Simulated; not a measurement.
# Se: the cost of one run

Method: DFT PBE, scalar-relativistic, plane waves, PAW.

3 further runs of the same task are left out: 2 that didn't finish, 1 set aside as unsound or not needed.

## 1. The starting structure

It takes space group Fmmm (No. 69, orthorhombic). Conventional cell: a = 4.751 Å, b = 4.871 Å, c = 8.316 Å, α = 90.00°, β = 90.00°, γ = 90.00°. Se (site symmetry mmm) has 4 Se at 2.39 Å as nearest neighbours. Se (site symmetry 2/m) is surrounded by 6 Se at 2.38 to 2.44 Å.

As a file:

```
Se
1.0
     0.00000    2.43549    4.15820
     2.37557    0.00000    4.15820
     2.37557    2.43549    0.00000
Se
3
Cartesian
  2.3756 2.4355 4.1582
  1.1878 0.0000 2.0791
  1.1878 2.4355 2.0791
```

Recipe of the guess: 4-, 6-connected net of one element (Fmmm, No. 69). Lengths come from tabulated atomic sizes and are only a guess.

## 2. Probe: one point on a coarse mesh

Contents of input.yaml:

```yaml
crystal:
  lattice:
    - [0.0, 2.43549238, 4.15819582]
    - [2.37556988, 0.0, 4.15819582]
    - [2.37556988, 2.43549238, 0.0]
  atoms:
    - { symbol: Se, position: [0.5, 0.5, 0.5] }
    - { symbol: Se, position: [0.0, 0.5, 0.0] }
    - { symbol: Se, position: [0.5, 0.0, 0.5] }
basis:
  ecutwfc: 420
kpoints:
  mp_grid: { grid: [6, 6, 6] }
hamiltonian:
  xc: pbe
scf:
  occupations: { method: gaussian, width: 0.1 }
  lower_state_search: "off"
output:
  forces: true
  stress: true
  eigenvalues: true
```

On the command line:

```console
dft run input.yaml --threads 1 --pin off --max-ram 2560MiB --backend cpu --events-out ev --progress --plain --runs-dir out
```

**Question.** How long does this run take on 1 thread of Arm Neoverse V2, shared host, and how much memory does it need?

About 3 s, with a peak of 0.33 GiB.
